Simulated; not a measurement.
# C8: the cost of one run

Computed with an electronic-structure code (DFT unrestricted r2SCAN, Gaussian basis cc-pVTZ, and further levels as typed in the inputs, unless a step's input says otherwise).

### 1 The starting structure

Bond lengths: C1–C2 1.300 Å, C2–C3 1.285 Å, C3–C4 1.285 Å, C4–C5 1.285 Å, C5–C6 1.285 Å, C6–C7 1.285 Å, C7–C8 1.300 Å. Angles: C1–C2–C3 180.0°, C2–C3–C4 180.0°, C3–C4–C5 180.0°, C4–C5–C6 180.0°, C5–C6–C7 180.0°, C6–C7–C8 180.0°.

Coordinates:

```xyz
8

C     0.0000    0.0000   -4.5125
C     0.0000    0.0000   -3.2125
C     0.0000    0.0000   -1.9275
C     0.0000    0.0000   -0.6425
C     0.0000    0.0000    0.6425
C     0.0000    0.0000    1.9275
C     0.0000    0.0000    3.2125
C     0.0000    0.0000    4.5125
```

### 2 Relaxing the atoms: C8

File input.yaml:

```yaml
relax:
  f_tol: 0.001
  max_steps: 200
crystal:
  periodic: [false, false, false]
  atoms:
    - { symbol: C, position_ang: [0.0, 0.0, -4.5125] }
    - { symbol: C, position_ang: [0.0, 0.0, -3.2125] }
    - { symbol: C, position_ang: [0.0, 0.0, -1.9275] }
    - { symbol: C, position_ang: [0.0, 0.0, -0.6425] }
    - { symbol: C, position_ang: [0.0, 0.0, 0.6425] }
    - { symbol: C, position_ang: [0.0, 0.0, 1.9275] }
    - { symbol: C, position_ang: [0.0, 0.0, 3.2125] }
    - { symbol: C, position_ang: [0.0, 0.0, 4.5125] }
magnetization:
  spin_polarized: true
  initial_magnetization: 2
basis:
  gaussian: { orbitals: cc-pVTZ }
hamiltonian:
  xc: r2scan
```

Started as:

```sh
$ dft run input.yaml --threads 8 --pin off --max-ram 16384MiB --backend cpu --events-out ev --progress --plain --runs-dir out
```

Q: Estimate wall time and peak memory on 8 threads of Arm Neoverse V1, shared host.

About 58 s, with a peak of 0.75 GiB.
